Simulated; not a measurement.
# TiRe3: a trial structure relaxed, part 2 of 2

Aim: relax TiRe3 from this start, TiAl3 (D0_22) type (I4/mmm, No. 139), and see where it ends.

DFT PBE, scalar-relativistic, plane waves, PAW.

**4. Relaxing cell and atoms**

input.yaml reads:

```yaml
crystal:
  lattice:
    - [-1.9421510788, 1.9421510788, 4.046146474]
    - [1.9421510788, -1.9421510788, 4.046146474]
    - [1.9421510788, 1.9421510788, -4.046146474]
  atoms:
    - { symbol: Ti, position: [0.0, 0.0, 0.0] }
    - { symbol: Re, position: [0.5, 0.5, 0.0] }
    - { symbol: Re, position: [0.25, 0.75, 0.5] }
    - { symbol: Re, position: [0.75, 0.25, 0.5] }
basis:
  ecutwfc: 420
kpoints:
  mp_grid: { grid: [16, 16, 16] }
hamiltonian:
  xc: pbe
scf:
  occupations: { method: gaussian, width: 0.1 }
output:
  forces: true
  stress: true
  eigenvalues: true
relax:
  adjacent_minimum: "off"
  f_tol: 0.01
  max_steps: 80
  cell: { stress_tol: 0.05 }
```

On the command line:

```bash
> dft run input.yaml --threads 1 --pin off --max-ram 2560MiB --backend cpu --events-out ev --progress --plain --runs-dir out
```

What it wrote:

```text
Warning: RAYON_NUM_THREADS=1 ignored (pool sized by the plan → 1); use --threads N
Engine: dft, aarch64-unknown-linux-gnu
Pseudopotentials: kind: paw
Pseudopotential: Ti, paw, valence charge 12, recommended cutoff 420 eV (normal), Ti.paw
Pseudopotential: Re, paw, valence charge 15, recommended cutoff 420 eV (normal), Re.paw
Functional definition: PBE
  parameter kappa = 0.804
  parameter beta = 0.06672455060314922
  exchange = pbe_x(kappa = kappa, mu = beta*pi^2/3)
  correlation = pbe_c(beta = beta)
Crystal: 4 atoms, lattice volume = 61.047 Å³
Basis set: ecut = 420 eV, 1185 PW (Γ), exchange–correlation on 72×72×72 points (8 copies of the dense FFT grid, shifted against one another)
Bands: 35, of which v1, the nominal top of the filled ones, is band 29 counted from 1 (28 counted from 0)
Symmetry: 16 space group operations
Space group: I4/mmm (ITA 139), of the structure as read, at distance tolerance 3.9e-5 Å
k-points: 349 of 4096
Non-local potential: Ti, projectors of the file, l = 0: 3, l = 1: 2, l = 2: 3, l = 3: 1
Non-local potential: Re, projectors of the file, l = 0: 3, l = 1: 2, l = 2: 2, l = 3: 1
PAW form: soft (Blöchl's): semilocal exchange-correlation on the pseudo side does not see the compensation charge
PAW one-centre angular grid: Ti, 590 points (default); XC on 64 Gauss nodes
PAW one-centre angular grid: Re, 590 points (default); XC on 64 Gauss nodes
Initial density: superposition of atomic densities (neutral atoms: chi_scale 0, normalization atom), corrected by the library's trained network
Initial wavefunctions: pseudopotential atomic-orbital guess
Functional: x = pbe(κ = 0.804, μ = 0.2195149727645171), c = pbe(β = 0.06672455060314922)
SCF iter   1: F=—  HF=-35103.734326 eV  |F-HF|=—  |Δ(HF+E_count)|=         —  Δρ=8.23e-3  dr2=4.69e-2  ethr=1.77e-3  ⟨swp⟩=4.6  Hψ=40049  notcnv=0
preconditioner: auto → Kerker (q_TF=auto, 2.697 Å⁻¹)  [metal: Δε(μ)=0.003 eV  Ē_g=4.629 eV  σ=0.100 eV  W_gap=0.01  n_scr=14 (ndim 8)  ℏωp=23.8 eV  f_vac=0.000  D(μ)=4.36/eV (n_scr^D=44)]
SCF iter   2: F=—  HF=-35103.732256 eV  |F-HF|=—  |Δ(HF+E_count)|=   2.07e-3  Δρ=4.17e-3  dr2=1.11e-2  ethr=8.22e-5  ⟨swp⟩=1.1  Hψ=15037  notcnv=0
SCF iter   3: F=—  HF=-35103.731583 eV  |F-HF|=—  |Δ(HF+E_count)|=   6.73e-4  Δρ=5.65e-4  dr2=1.30e-4  ethr=1.95e-5  ⟨swp⟩=2.0  Hψ=13833  notcnv=0
SCF iter   4: F=—  HF=-35103.731604 eV  |F-HF|=—  |Δ(HF+E_count)|=   2.12e-5  Δρ=9.79e-5  dr2=4.16e-6  ethr=2.28e-7  ⟨swp⟩=2.0  Hψ=15934  notcnv=0
SCF iter   5: F=—  HF=-35103.731602 eV  |F-HF|=—  |Δ(HF+E_count)|=   1.45e-6  Δρ=1.59e-5  dr2=1.47e-7  ethr=7.30e-9  ⟨swp⟩=2.0  Hψ=14764  notcnv=0  defer=16
SCF iter   6: F=-35103.731602 eV  HF=-35103.731602 eV  |F-HF|=4.19e-9  |Δ(HF+E_count)|=   2.05e-9  Δρ=3.39e-6  dr2=7.00e-9  ethr=1.75e-10  ⟨swp⟩=6.9  Hψ=41242  notcnv=0
SCF 1 converged in 6 iterations: F = -35103.731602 eV  dr2 = 7.00e-9
relax step   1: F+E_penalty+E_count = -35103.73160228 eV  Δ(F+E_penalty+E_count) = +0.000e0 eV  max|allowed force component| = 6.072e-18 eV/Å  Δτ_max = 0.0000 Å  P = -0.331 GPa  Ω = 61.047 Å³  (6 SCF iters, dr2 threshold 1.00e-7 eV, accepted)
Crystal: 4 atoms, lattice volume = 60.781 Å³
Initial density: handed on by an earlier stage of this run
Initial wavefunctions: those handed on with the density
iter 1 solved again at ethr=5.62e-6 eV; its pass at ethr=3.10e-3 eV (dr2=3.20e-3 eV) is discarded
SCF iter   1: F=—  HF=-35103.735618 eV  |F-HF|=—  |Δ(HF+E_count)|=         —  Δρ=2.26e-3  dr2=3.12e-3  ethr=5.62e-6  ⟨swp⟩=1.8  Hψ=58197  notcnv=0
preconditioner: auto → Kerker (q_TF=auto, 2.699 Å⁻¹)  [metal: Δε(μ)=0.002 eV  Ē_g=4.676 eV  σ=0.100 eV  W_gap=0.01  n_scr=14 (ndim 8)  ℏωp=23.8 eV  f_vac=0.000  D(μ)=4.27/eV (n_scr^D=36)]
SCF iter   2: F=—  HF=-35103.735352 eV  |F-HF|=—  |Δ(HF+E_count)|=   2.66e-4  Δρ=1.19e-3  dr2=7.77e-4  ethr=5.47e-6  ⟨swp⟩=1.0  Hψ=12215  notcnv=0
SCF iter   3: F=—  HF=-35103.735265 eV  |F-HF|=—  |Δ(HF+E_count)|=   8.69e-5  Δρ=1.36e-4  dr2=7.57e-6  ethr=1.36e-6  ⟨swp⟩=1.8  Hψ=12818  notcnv=0
SCF iter   4: F=—  HF=-35103.735263 eV  |F-HF|=—  |Δ(HF+E_count)|=   1.58e-6  Δρ=2.44e-5  dr2=3.65e-7  ethr=1.33e-8  ⟨swp⟩=2.2  Hψ=16047  notcnv=0
iter 5 did not close the SCF: its close was put off for the readings that it lacked (scf_convergence_deferred on its scf_iter line)
SCF iter   5: F=-35103.735263 eV  HF=-35103.735263 eV  |F-HF|=1.14e-8  |Δ(HF+E_count)|=   4.00e-8  Δρ=6.81e-6  dr2=2.36e-8  ethr=6.41e-10  ⟨swp⟩=2.4  Hψ=18138  notcnv=0
SCF iter   6: F=-35103.735263 eV  HF=-35103.735263 eV  |F-HF|=8.51e-10  |Δ(HF+E_count)|=   4.90e-9  Δρ=1.63e-6  dr2=1.77e-9  ethr=4.15e-11  ⟨swp⟩=2.0  Hψ=33224  notcnv=0
SCF 2 converged in 6 iterations: F = -35103.735263 eV  dr2 = 1.77e-9
relax step   2: F+E_penalty+E_count = -35103.73526308 eV  Δ(F+E_penalty+E_count) = -3.661e-3 eV  max|allowed force component| = 1.301e-18 eV/Å  Δτ_max = 0.0000 Å  P = +0.851 GPa  Ω = 60.781 Å³  energy of the carried Pulay correction = +2.105e-4 eV  (6 SCF iters, dr2 threshold 4.00e-7 eV, accepted)
Crystal: 4 atoms, lattice volume = 60.760 Å³
Basis set: ecut = 420 eV, 1169 PW (Γ), exchange–correlation on 72×72×72 points (8 copies of the dense FFT grid, shifted against one another)
iter 1 solved again at ethr=2.81e-5 eV; its pass at ethr=3.10e-3 eV (dr2=1.60e-2 eV) is discarded
SCF iter   1: F=—  HF=-35103.743587 eV  |F-HF|=—  |Δ(HF+E_count)|=         —  Δρ=5.02e-3  dr2=1.61e-2  ethr=2.81e-5  ⟨swp⟩=1.1  Hψ=66935  notcnv=0
preconditioner: auto → Kerker (q_TF=auto, 2.699 Å⁻¹)  [metal: Δε(μ)=0.000 eV  Ē_g=4.674 eV  σ=0.100 eV  W_gap=0.00  n_scr=14 (ndim 8)  ℏωp=23.8 eV  f_vac=0.000  D(μ)=4.19/eV (n_scr^D=36)]
SCF iter   2: F=—  HF=-35103.742304 eV  |F-HF|=—  |Δ(HF+E_count)|=   1.28e-3  Δρ=2.67e-3  dr2=4.12e-3  ethr=2.81e-5  ⟨swp⟩=1.0  Hψ=12217  notcnv=0
SCF iter   3: F=—  HF=-35103.741877 eV  |F-HF|=—  |Δ(HF+E_count)|=   4.28e-4  Δρ=2.89e-4  dr2=3.63e-5  ethr=7.23e-6  ⟨swp⟩=1.6  Hψ=12598  notcnv=0
SCF iter   4: F=—  HF=-35103.741870 eV  |F-HF|=—  |Δ(HF+E_count)|=   6.92e-6  Δρ=4.80e-5  dr2=1.29e-6  ethr=6.37e-8  ⟨swp⟩=2.1  Hψ=16045  notcnv=0
iter 5 did not close the SCF: its close was put off for the readings that it lacked (scf_convergence_deferred on its scf_iter line)
SCF iter   5: F=-35103.741870 eV  HF=-35103.741870 eV  |F-HF|=3.28e-8  |Δ(HF+E_count)|=   1.41e-7  Δρ=1.02e-5  dr2=6.73e-8  ethr=2.26e-9  ⟨swp⟩=2.2  Hψ=15905  notcnv=0
SCF iter   6: F=-35103.741870 eV  HF=-35103.741870 eV  |F-HF|=1.48e-9  |Δ(HF+E_count)|=   8.69e-9  Δρ=2.57e-6  dr2=3.75e-9  ethr=1.18e-10  ⟨swp⟩=2.4  Hψ=37608  notcnv=0
the search or the solves at the SCF's close seem to have found levels that the self-consistency loop had missed (the run counts 2). By its estimate they hold under 1e-12 electrons; where the run keeps them, the occupations were computed again with them
SCF 3 converged in 6 iterations: F = -35103.741870 eV  dr2 = 3.75e-9
relax step   3: F+E_penalty+E_count = -35103.74186978 eV  Δ(F+E_penalty+E_count) = -6.607e-3 eV  max|allowed force component| = 3.469e-18 eV/Å  Δτ_max = 0.0000 Å  P = +0.873 GPa  Ω = 60.760 Å³  energy of the carried Pulay correction = +2.289e-4 eV  (6 SCF iters, dr2 threshold 4.00e-7 eV, accepted)
[... from here on, the SCF cycles and remarks between the steps are left out ...]
relax step   4: F+E_penalty+E_count = -35103.79949658 eV  Δ(F+E_penalty+E_count) = -5.763e-2 eV  max|allowed force component| = 4.337e-18 eV/Å  Δτ_max = 0.0000 Å  P = +0.395 GPa  Ω = 60.855 Å³  energy of the carried Pulay correction = +1.609e-4 eV  (6 SCF iters, dr2 threshold 4.00e-7 eV, accepted)
relax step   5: F+E_penalty+E_count = -35103.99959050 eV  Δ(F+E_penalty+E_count) = -2.001e-1 eV  max|allowed force component| = 1.561e-17 eV/Å  Δτ_max = 0.0000 Å  P = +1.373 GPa  Ω = 60.510 Å³  energy of the carried Pulay correction = +4.388e-4 eV  (6 SCF iters, dr2 threshold 4.00e-7 eV, accepted)
relax step   6: F+E_penalty+E_count = -35104.38255545 eV  Δ(F+E_penalty+E_count) = -3.830e-1 eV  max|allowed force component| = 8.674e-18 eV/Å  Δτ_max = 0.0000 Å  P = +2.245 GPa  Ω = 59.948 Å³  energy of the carried Pulay correction = +8.917e-4 eV  (6 SCF iters, dr2 threshold 4.00e-7 eV, accepted)
relax step   7: F+E_penalty+E_count = -35104.68770634 eV  Δ(F+E_penalty+E_count) = -3.052e-1 eV  max|allowed force component| = 2.082e-17 eV/Å  Δτ_max = 0.0000 Å  P = +4.646 GPa  Ω = 59.149 Å³  energy of the carried Pulay correction = +1.538e-3 eV  (6 SCF iters, dr2 threshold 4.00e-7 eV, accepted)
relax step   8: F+E_penalty+E_count = -35104.70624078 eV  Δ(F+E_penalty+E_count) = -1.853e-2 eV  max|allowed force component| = 6.939e-18 eV/Å  Δτ_max = 0.0000 Å  P = -1.721 GPa  Ω = 60.279 Å³  energy of the carried Pulay correction = +6.368e-4 eV  (6 SCF iters, dr2 threshold 4.00e-7 eV, accepted)
relax step   9: F+E_penalty+E_count = -35104.71474175 eV  Δ(F+E_penalty+E_count) = -8.501e-3 eV  max|allowed force component| = 6.939e-18 eV/Å  Δτ_max = 0.0000 Å  P = +0.042 GPa  Ω = 59.957 Å³  energy of the carried Pulay correction = +8.919e-4 eV  (6 SCF iters, dr2 threshold 4.00e-7 eV, accepted)
relax step  10: F+E_penalty+E_count = -35104.71475451 eV  Δ(F+E_penalty+E_count) = -1.276e-5 eV  max|allowed force component| = 1.214e-17 eV/Å  Δτ_max = 0.0000 Å  P = +0.006 GPa  Ω = 59.965 Å³  energy of the carried Pulay correction = +8.853e-4 eV  (6 SCF iters, dr2 threshold 8.10e-8 eV, accepted)
relax step  11: F+E_penalty+E_count = -35104.74346893 eV  Δ(F+E_penalty+E_count) = -2.871e-2 eV  max|allowed force component| = 1.041e-17 eV/Å  Δτ_max = 0.0000 Å  P = +0.822 GPa  Ω = 59.965 Å³  stress off target by 1.25e0 GPa  SCF on the basis re-selected at this cell (its energy is not comparable with the rows above)  (6 SCF iters)
relax step  12: F+E_penalty+E_count = -35104.74447316 eV  Δ(F+E_penalty+E_count) = -1.004e-3 eV  max|allowed force component| = 8.674e-18 eV/Å  Δτ_max = 0.0000 Å  P = +0.051 GPa  Ω = 60.118 Å³  energy of the carried Pulay correction = -1.290e-4 eV  (6 SCF iters, dr2 threshold 4.00e-7 eV, accepted)
relax step  13: F+E_penalty+E_count = -35104.74446804 eV  Δ(F+E_penalty+E_count) = +5.119e-6 eV  max|allowed force component| = 2.255e-17 eV/Å  Δτ_max = 0.0000 Å  P = +0.002 GPa  Ω = 60.128 Å³  energy of the carried Pulay correction = -1.373e-4 eV  (6 SCF iters, dr2 threshold 1.25e-8 eV, accepted)
iter 1 solved again at ethr=1.99e-8 eV; its pass at ethr=3.10e-3 eV (dr2=1.14e-5 eV) is discarded
SCF iter   1: F=—  HF=-35104.744604 eV  |F-HF|=—  |Δ(HF+E_count)|=         —  Δρ=1.51e-5  dr2=1.78e-8  ethr=1.99e-8  ⟨swp⟩=3.6  Hψ=72365  notcnv=0
SCF iter   2: F=—  HF=-35104.744598 eV  |F-HF|=—  |Δ(HF+E_count)|=   5.99e-6  Δρ=7.87e-6  dr2=4.59e-9  ethr=3.12e-11  ⟨swp⟩=2.2  Hψ=21699  notcnv=0
SCF iter   3: F=—  HF=-35104.744598 eV  |F-HF|=—  |Δ(HF+E_count)|=   2.60e-9  Δρ=4.97e-7  dr2=4.48e-11  ethr=8.05e-12  ⟨swp⟩=2.0  Hψ=21639  notcnv=0
iter 4 did not close the SCF: its close was put off for the readings that it lacked (scf_convergence_deferred on its scf_iter line)
SCF iter   4: F=-35104.744598 eV  HF=-35104.744598 eV  |F-HF|=0.00e0  |Δ(HF+E_count)|=  1.46e-11  Δρ=1.37e-7  dr2=4.67e-12  ethr=1.00e-12  ⟨swp⟩=1.0  Hψ=12215  notcnv=0
iter 5 did not close the SCF: its close was put off for the readings that it lacked (scf_convergence_deferred on its scf_iter line)
SCF iter   5: F=-35104.744598 eV  HF=-35104.744598 eV  |F-HF|=0.00e0  |Δ(HF+E_count)|=  7.28e-12  Δρ=1.60e-8  dr2=1.01e-13  ethr=1.00e-12  ⟨swp⟩=1.0  Hψ=12215  notcnv=0
iter 6 did not close the SCF: its close was put off for the readings that it lacked (scf_convergence_deferred on its scf_iter line)
SCF iter   6: F=-35104.744598 eV  HF=-35104.744598 eV  |F-HF|=1.46e-11  |Δ(HF+E_count)|=  7.28e-12  Δρ=3.89e-9  dr2=7.77e-15  ethr=1.00e-12  ⟨swp⟩=1.0  Hψ=12215  notcnv=0
iter 7 did not close the SCF: its close was put off for the readings that it lacked (scf_convergence_deferred on its scf_iter line)
SCF iter   7: F=-35104.744598 eV  HF=-35104.744598 eV  |F-HF|=0.00e0  |Δ(HF+E_count)|=  7.28e-12  Δρ=6.52e-10  dr2=2.13e-16  ethr=1.00e-12  ⟨swp⟩=1.0  Hψ=12215  notcnv=0
SCF iter   8: F=-35104.744598 eV  HF=-35104.744598 eV  |F-HF|=7.28e-12  |Δ(HF+E_count)|=    0.00e0  Δρ=1.70e-10  dr2=2.04e-17  ethr=1.00e-12  ⟨swp⟩=1.0  Hψ=25826  notcnv=0
SCF 14 converged in 8 iterations: F = -35104.744598 eV  dr2 = 2.04e-17
relax step  14: F+E_penalty+E_count = -35104.74459761 eV  Δ(F+E_penalty+E_count) = -1.296e-4 eV  max|allowed force component| = 6.939e-18 eV/Å  Δτ_max = 0.0000 Å  P = +0.002 GPa  Ω = 60.128 Å³  stress off target by 3.33e-3 GPa  SCF on the basis re-selected at this cell (its energy is not comparable with the rows above)  (8 SCF iters)
basis re-selected at this cell: Δ(F+E_penalty+E_count) = -1.296e-4 eV, ΔP = -0.000 GPa vs the last step (what re-selecting the basis moved, of the pressure what is left beyond the Pulay correction that the steps carried, after the strain that the cell walked since its last selection, with what the two solves' SCF thresholds leave and, on support functions, any second-order correction that the steps lacked; it is no measure of the basis error at this ecutwfc). This SCF's stress stands 3.33e-3 GPa from its target on what of the cell is left free (relax.cell.stress_tol is 5.00e-2 GPa) and its largest allowed force component is 6.94e-18 eV/Å (relax.f_tol is 1.00e-2 eV/Å): within both
SCF converged after 8 iterations
Free energy (F): -35104.744598 eV
Harris-Foulkes:  -35104.744598 eV  (|F-HF|=7.28e-12)
Internal energy: -35104.731199 eV  (E = F + TS)
E sigma→0 (E₀):  -35104.737898 eV
Entropy (-TS):   -0.013399 eV (-3.350 meV/atom)
Fermi energy:    22.099138 eV
--- Per-component energies (eV) ---
  E_band       = -389.621016
  E_kinetic    = 1894.064013
  E_local      = -3087.461966  (includes V_loc(G=0)·N_el)
  E_nonlocal   = 152.528202
  E_hartree    = 1143.305106
  E_xc         = -1309.596347
  E_vxc        = -1034.497200  (∫ρ·V_xc dr)
  E_paw        = -27024.297426  (= ΣΔE_a)
  E_vpaw       = -600.864188  (= ΣTr[D̂ρ^β])
  E_aug_tail   = -0.000091  (compensation charges beyond the density's cutoff)
  E_ewald      = -6873.272690
  E_smearing   = -0.013399  (= −TS)
  E_closure    = 0.000000  (closes the sum)
  Σ components = -35104.744598   (vs F -35104.744598, Δ=0.00e0)
--- Forces (eV/Å), atoms counted from 1 ---
  atom   1  Ti     0.00000000     0.00000000     0.00000000
  atom   2  Re     0.00000000     0.00000000     0.00000000
  atom   3  Re     0.00000000    -0.00000000     0.00000000
  atom   4  Re    -0.00000000     0.00000000     0.00000000
  max |Σ_I F_I| component: 9.47e-30 eV/Å
--- Stress (GPa, compression-positive) ---
        0.003330       0.000000       0.000000
        0.000000       0.003330       0.000000
        0.000000       0.000000      -0.000524
  P = ⅓ Tr σ = 0.0020 GPa (0.020 kbar)
--- Band table (eV; the first three rows and the last of 349) ---
  k-point 0: bands = ["-58.7520", "-58.1810", "-58.1680", "-34.7828", "-20.7186", "-20.7186", "-20.7186", "-20.1707", "-20.1707", "-20.1707", "-19.9000", "-19.8999", "-19.8999", "-11.0892", "-11.0892", "-11.0892", "12.4792", "16.0317", "16.0317", "18.3364", "18.3365", "18.3365", "18.6455", "18.6455", "18.6455", "20.8555", "20.8555", "20.8556", "23.1847", "23.1849", "24.0875", "24.0876", "24.7143", "24.7143", "25.8266"]
  k-point 1: bands = ["-58.7516", "-58.1810", "-58.1683", "-34.7829", "-20.7242", "-20.7242", "-20.7160", "-20.1656", "-20.1656", "-20.1633", "-19.9099", "-19.8994", "-19.8994", "-11.0902", "-11.0887", "-11.0887", "12.5688", "16.0787", "16.0974", "18.2098", "18.2098", "18.2239", "18.5193", "18.8453", "18.8453", "20.8274", "20.8534", "20.8535", "23.0811", "23.2180", "24.0569", "24.0821", "24.6896", "24.6990", "25.5494"]
  k-point 2: bands = ["-58.7507", "-58.1812", "-58.1691", "-34.7832", "-20.7398", "-20.7398", "-20.7082", "-20.1510", "-20.1509", "-20.1426", "-19.9386", "-19.8983", "-19.8983", "-11.0929", "-11.0874", "-11.0874", "12.8327", "16.2191", "16.2826", "17.9200", "18.0601", "18.0602", "18.1496", "19.2057", "19.2058", "20.8073", "20.8554", "20.8555", "22.7780", "23.3071", "23.9608", "24.0667", "24.6266", "24.6621", "24.9100"]
  k-point 348: bands = ["-58.7431", "-58.1828", "-58.1753", "-34.7852", "-20.8489", "-20.8489", "-20.6105", "-20.2022", "-19.9961", "-19.9961", "-19.9768", "-19.9428", "-19.9428", "-11.1043", "-11.0766", "-11.0766", "15.6082", "15.7135", "16.3028", "17.1350", "17.9563", "17.9563", "18.5026", "19.3037", "20.6343", "20.6343", "21.6831", "21.6831", "22.3882", "22.4602", "22.4602", "22.6275", "23.5438", "23.6665", "23.9476"]
--- Relaxed structure (12 steps of the walk, 12 accepted, 2 SCFs on fresh bases) ---
  F+E_penalty+E_count = -35104.74459761 eV   max|allowed force component| = 6.939e-18 eV/Å   (the final SCF, on the basis selected at the relaxed cell)
  cell:  # Å, volume = 60.1280 Å³
    - [-2.198696520515268, 2.198696520515268, 3.109468777457477]
    - [2.198696520515268, -2.198696520515268, 3.109468777457477]
    - [2.198696520515268, 2.198696520515268, -3.109468777457477]
  atoms:
    - { symbol: Ti, position: [5.70937368614034e-34, -2.723913089797599e-33, -2.1116518794651837e-33] }
    - { symbol: Re, position: [0.5, 0.5, 3.0469322244533786e-33] }
    - { symbol: Re, position: [0.25000000000000006, 0.75, 0.5] }
    - { symbol: Re, position: [0.75, 0.25000000000000006, 0.5] }
```

It took 11 min on 1 thread of Arm Neoverse V1, shared host; peak memory 0.79 GiB.

Relaxation path:

| step | E - E(step 1) (eV/cell) | largest force component (eV/Å) | pressure (GPa) | volume (Å³) |
| --- | --- | --- | --- | --- |
| 1 | 0.0000 | 0.0000 | -0.33 | 61.05 |
| 2 | -0.0037 | 0.0000 | 0.85 | 60.78 |
| 3 | -0.0103 | 0.0000 | 0.87 | 60.76 |
| 4 | -0.0679 | 0.0000 | 0.40 | 60.86 |
| 5 | -0.2680 | 0.0000 | 1.37 | 60.51 |
| 6 | -0.6510 | 0.0000 | 2.24 | 59.95 |
| 7 | -0.9561 | 0.0000 | 4.65 | 59.15 |
| 8 | -0.9746 | 0.0000 | -1.72 | 60.28 |
| 9 | -0.9831 | 0.0000 | 0.04 | 59.96 |
| 10 | -0.9832 | 0.0000 | 0.01 | 59.97 |
| 11 | -1.0119 | 0.0000 | 0.82 | 59.97 |
| 12 | -1.0129 | 0.0000 | 0.05 | 60.12 |
| 13 | -1.0129 | 0.0000 | 0.00 | 60.13 |
| 14 | -1.0130 | 0.0000 | 0.00 | 60.13 |

Step 1 is the start. Steps 11, 14 each repeat the geometry before them on a plane-wave basis chosen anew, so the energy can jump there without any move.

Lengths and angles in the start's conventional setting:

|  | before | after | change |
| --- | --- | --- | --- |
| a (Å) | 3.884 | 4.397 | +13.2 % |
| b (Å) | 3.884 | 4.397 | +13.2 % |
| c (Å) | 8.092 | 6.219 | -23.1 % |
| volume (Å³/atom) | 15.26 | 15.03 | -1.5 % |
| shortest distance (Å) | 2.747 | 2.693 | -2.0 % |
| space group (0.01 Å) | I4/mmm | Fm-3m | changed |

**5. Results**

The summary covers parts 1 to 2. Changes of volume or cell count from the first structure of part 1.

Formation energies count from the elements, computed with the same settings in runs not shown here.

```
                          quantity                                                                      value
               cell (conventional)  a = 6.219 Å, b = 6.219 Å, c = 6.219 Å, α = 90.00°, β = 90.00°, γ = 90.00°
                       space group                                                            Fm-3m (No. 225)
                            volume                                                              15.03 Å³/atom
                   gap on the mesh                                                               none (metal)
formation energy from the elements                                                             -0.211 eV/atom
```

**Reading.** The structure ended in another space group than at the start: I4/mmm to Fm-3m. With -0.21 eV/atom it lies under the elements, which doesn't yet make it stable against other compounds of them. Spin-orbit coupling is left out for Re.
